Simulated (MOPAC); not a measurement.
**InHSBr2 (SMILES [SH][In]([Br])[Br]): PM6-D3**

Aim: the vertical ionisation energy of InHSBr2 at PM6-D3, from 2 runs. 

The calculation is run with MOPAC 23.2.5.

3 further runs of the same task are left out: 3 set aside as unsound or not needed.

### 1 The structure to begin with

InHSBr2: 5 atoms, total charge 0, spin state singlet. As SMILES, `[SH][In]([Br])[Br]`. The shape was relaxed beforehand at PM6-D3.

Bond lengths: S1–In2 2.422 Å, In2–Br3 2.485 Å, In2–Br4 2.489 Å, S1–H5 1.352 Å. Angles: S1–In2–Br3 122.2°, S1–In2–Br4 120.9°, Br3–In2–Br4 116.9°, In2–S1–H5 96.0°.

### 2 Vibrational wavenumbers at PM6-D3

File br2hins.mop:

```
FORCE THERMO PM6-D3 THREADS=1 AUX(PRECISION=6)
job Br2HInS

S     -1.119981 +1     1.613332 +1     0.219214 +1
In     0.513231 +1    -0.155180 +1    -0.048685 +1
Br     2.956320 +1     0.297062 +1    -0.110069 +1
Br    -0.200550 +1    -2.528269 +1    -0.276299 +1
H     -2.206146 +1     0.808689 +1     0.184300 +1
```

Started as:

```
$ mopac br2hins.mop
```

br2hins.out:

```text
MOPAC v23.2.5
PM6-D3 CALCULATION RESULTS
[...]
           Empirical Formula: H S In Br2  =     5 atoms
      MOLECULAR POINT GROUP   :   Cs
[...]
 DIPOLE           X         Y         Z       TOTAL
 POINT-CHG.    -1.303    -1.136     0.004     1.729
 HYBRID         0.099     0.345    -0.001     0.359
 SUM           -1.204    -0.791     0.003     1.440
          GRADIENT NORM =   0.01162
[...]
          ZERO POINT ENERGY       6.832 KCAL/MOL
[...]
 FREQUENCY            59.53         In2 -- Br4         +31.9% (195.5%)      0.1%
[...]
 FREQUENCY            71.52         S 1 -- In2         +94.2% (538.4%)      0.0%
[...]
 FREQUENCY           323.15         In2 -- Br3         +41.4% ( 80.1%)     89.4%
[...]
 FREQUENCY           449.58         S 1 -- In2         +57.5% ( 99.9%)     99.9%
[...]
 FREQUENCY           694.71         S 1 -- H 5         +97.8% ( 99.6%)      0.7%
[...]
 FREQUENCY          2675.77         S 1 -- H 5         +99.9% (100.0%)    100.0%
[...]
   TEMP. (K)   PARTITION FUNCTION   H.O.F.    ENTHALPY  HEAT CAPACITY ENTROPY
                                   KCAL/MOL   CAL/MOLE    CAL/K/MOL  CAL/K/MOL
 298.00  VIB.     0.1628D+03                  2659.6190    13.3639    19.0449
         ROT.     0.1399D+07                   888.2803     2.9808    31.1018
         INT.     0.2277D+09                  3547.8993    16.3447    50.1467
         TRA.     0.5218D+28                  1480.4672     4.9680    43.0660
         TOT.                      -41.922    5028.3664    21.3127    93.2128
 200.00  VIB.     0.3251D+02                  1425.9580    11.6173    14.0481
         ROT.     0.7690D+06                   596.1613     2.9808    29.9131
[...]
           FORCE CONSTANT IN CARTESIAN COORDINATES (Millidynes/A)
    ATOM   CHEMICAL       X               Y               Z
   NUMBER   SYMBOL  FORCE CONSTANT  FORCE CONSTANT  FORCE CONSTANT
      1       S        3.147361        4.251999        0.044845
      2      In        4.371490        3.716857        0.245062
      3      Br        0.762535        1.831647        0.028134
      4      Br        0.706094        1.851784        0.026948
      5       H        0.325109        4.072146        0.015634
[...]
 * JOB ENDED NORMALLY *
[...]
```

Run time: 0.18 s. Hardware: 1 thread of Arm Neoverse V1, shared host.

### 3 The doublet cation: a single-point energy at PM6-D3

File run.mop:

```
UHF DOUBLET 1SCF DISP CHARGE=1 PM6-D3 THREADS=1 AUX(PRECISION=6)


S     -1.119981 1     1.613332 1     0.219214 1
In     0.513231 1    -0.155180 1    -0.048685 1
Br     2.956320 1     0.297062 1    -0.110069 1
Br    -0.200550 1    -2.528269 1    -0.276299 1
H     -2.206146 1     0.808689 1     0.184300 1
```

Started as:

```
$ mopac run.mop
```

run.out:

```text
MOPAC v23.2.5
PM6-D3 CALCULATION RESULTS
[...]
           Empirical Formula: H S In Br2  =     5 atoms
      MOLECULAR POINT GROUP   :   Cs
[...]
     SCF FIELD WAS ACHIEVED
[...]
                              SUM =        180.06421 KCAL/MOL = FINAL HEAT OF FORMATION
          TOTAL ENERGY            =       -691.63233 EV
          ELECTRONIC ENERGY       =      -1511.41261 EV
          CORE-CORE REPULSION     =        819.78028 EV
          COSMO AREA              =        154.74 SQUARE ANGSTROMS
          COSMO VOLUME            =        147.57 CUBIC ANGSTROMS
          IONIZATION POTENTIAL    =         14.829680 EV
          ALPHA SOMO LUMO (EV)    =        -14.830 -7.324
          BETA  SOMO LUMO (EV)    =        -14.840 -9.049
          NO. OF ALPHA ELECTRONS  =         12
          NO. OF BETA  ELECTRONS  =         11
          MOLECULAR WEIGHT        =        307.6959         POINT GROUP:  Cs
[...]
                             CARTESIAN COORDINATES
   1    S       -1.119981000     1.613332000     0.219214000
   2   In        0.513231000    -0.155180000    -0.048685000
   3   Br        2.956320000     0.297062000    -0.110069000
   4   Br       -0.200550000    -2.528269000    -0.276299000
   5    H       -2.206146000     0.808689000     0.184300000
           Empirical Formula: H S In Br2  =     5 atoms
      MOLECULAR POINT GROUP   :   Cs
[...]
              NET ATOMIC CHARGES AND DIPOLE CONTRIBUTIONS
  ATOM NO.   TYPE          CHARGE      No. of ELECS.   s-Pop       p-Pop       d-Pop
    1          S           0.367147        5.6329     1.91608     3.54586     0.17092
    2         In           0.608734        2.3913     1.01536     1.37590
    3         Br          -0.086118        7.0861     1.98875     5.09541     0.00196
    4         Br          -0.098124        7.0981     1.98890     5.10725     0.00198
    5          H           0.208361        0.7916     0.79164
 DIPOLE           X         Y         Z       TOTAL
 POINT-CHG.    -7.573     6.510     1.061    10.043
 HYBRID        -0.026     0.583     0.064     0.587
 SUM           -7.599     7.093     1.125    10.456
[...]
                    (S**2)  =    0.761908
[...]
 * JOB ENDED NORMALLY *
[...]
```

Run time: 0.04 s. Hardware: 1 thread of Arm Neoverse V1, shared host.

### 4 Outcome

At PM6-D3:

| quantity | value |
| --- | --- |
| run 2, PM6-D3: heat of formation | -41.9 kcal/mol |
| run 2, PM6-D3: lowest harmonic wavenumber | 60 cm⁻¹ |
| run 2, PM6-D3: highest harmonic wavenumber | 2676 cm⁻¹ |
| run 2, PM6-D3: zero-point energy | 28.6 kJ/mol |
| doublet cation: total energy | -25.41702 Eh |
| doublet cation: HOMO energy (over α and β) | -14.83 eV |
| doublet cation: LUMO energy (over α and β) | -9.05 eV |
| doublet cation: dispersion energy | -4.88 kJ/mol |
| doublet cation: heat of formation | 180.1 kcal/mol |
| doublet cation: ⟨S²⟩ | 0.762 |
| vertical ionisation energy (to the doublet cation) | 9.626 eV |

**Reading.** The vertical ionisation energy comes to 9.63 eV (929 kJ/mol). All 9 modes (run 2, PM6-D3) are real, so the shape is a minimum at this level.
